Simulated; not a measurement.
**K2I3: a trial structure relaxed**

Where does K2I3 go from the start given, A-type sesquioxide type (P-3m1, No. 164)?

Program: an electronic-structure code. Level of theory: DFT PBE, scalar-relativistic, plane waves, PAW. These are calculated values, not measurements.

## (1) The starting structure

It takes space group P-3m1 (No. 164, trigonal). The conventional cell has a = 5.262 Å, b = 5.262 Å, c = 8.187 Å, α = 90.00°, β = 90.00°, γ = 120.00°. K (site symmetry 3m) has 7 I at 3.17 to 3.64 Å as nearest neighbours. Around I (site symmetry -3m) lie 6 K at 3.64 Å. I (site symmetry 3m) has 4 K at 3.17 to 3.27 Å as nearest neighbours.

As a file:

```xyz
5
Lattice="5.2622 0.0000 0.0000 -2.6311 4.5572 0.0000 0.0000 0.0000 8.1871" Properties=species:S:1:pos:R:3 pbc="T T T"
K     0.0000    3.0381    2.0058
K     2.6311    1.5191    6.1813
I     0.0000    0.0000    0.0000
I     0.0000    3.0381    5.2807
I     2.6311    1.5191    2.9064
```

## (2) Quick check of gap, pressure and forces

The input, input.yaml:

```yaml
crystal:
  lattice:
    - [5.2621982014, 0.0, 0.0]
    - [-2.6310991007, 4.5571973221, 0.0]
    - [0.0, 0.0, 8.187125628]
  atoms:
    - { symbol: K, position: [0.3333333333, 0.6666666667, 0.245] }
    - { symbol: K, position: [0.6666666667, 0.3333333333, 0.755] }
    - { symbol: I, position: [0.0, 0.0, 0.0] }
    - { symbol: I, position: [0.3333333333, 0.6666666667, 0.645] }
    - { symbol: I, position: [0.6666666667, 0.3333333333, 0.355] }
basis:
  ecutwfc: 420
kpoints:
  mp_grid: { grid: [6, 6, 2] }
hamiltonian:
  xc: pbe
scf:
  occupations: { method: gaussian, width: 0.1 }
  lower_state_search: "off"
output:
  forces: true
  stress: true
  eigenvalues: true
```

The run is started by

```bash
$ dft run input.yaml --threads 1 --pin off --max-ram 2560MiB --backend cpu --events-out ev --progress --plain --runs-dir out
```

Standard output, cut to the lines that bear on the results:

```text
Warning: RAYON_NUM_THREADS=1 ignored (pool sized by the plan → 1); use --threads N
[...]
Pseudopotentials: kind: paw
Pseudopotential: K, paw, valence charge 9, recommended cutoff 420 eV (normal), K.paw
Pseudopotential: I, paw, valence charge 17, recommended cutoff 420 eV (normal), I.paw
Functional definition: PBE
[...]
Crystal: 5 atoms, lattice volume = 196.334 Å³
Basis set: ecut = 420 eV, 3837 PW (Γ), exchange–correlation on 72×72×120 points (8 copies of the dense FFT grid, shifted against one another)
Bands: 42, of which v1, the nominal top of the filled ones, is band 35 counted from 1 (34 counted from 0)
Symmetry: 12 space group operations
Space group: P-3m1 (ITA 164), of the structure as read, at distance tolerance 5.8e-5 Å
[...]
SCF converged after 9 iterations
Free energy (F): -25618.770135 eV
[...]
E sigma→0 (E₀):  -25618.744444 eV
Entropy (-TS):   -0.051382 eV (-10.276 meV/atom)
Fermi energy:    3.850591 eV
[...]
--- Forces (eV/Å), atoms counted from 1 ---
  atom   1  K     -0.00000000     0.00000000    -0.72861658
  atom   2  K      0.00000000    -0.00000000     0.72861658
  atom   3  I     -0.00000000     0.00000000     0.00000000
  atom   4  I     -0.00000000     0.00000000     0.13303067
  atom   5  I      0.00000000    -0.00000000    -0.13303067
[...]
--- Stress (GPa, compression-positive) ---
        4.388131       0.000000       0.000000
        0.000000       4.388131      -0.000000
        0.000000      -0.000000       3.118517
  P = ⅓ Tr σ = 3.9649 GPa (39.649 kbar)
--- Band table (eV; the first three rows and the last of 14) ---
[...]
```

Run time: 5.1 s. Hardware: 1 thread of Arm Neoverse V2, shared host; peak memory 0.43 GiB.

The probe gives pressure 4.0 GPa, largest force 0.73 eV/Å, gap on this mesh none (metal). Stress or forces are large, so a loose relaxation on a coarse mesh comes first.

[end of part 1 of 3]
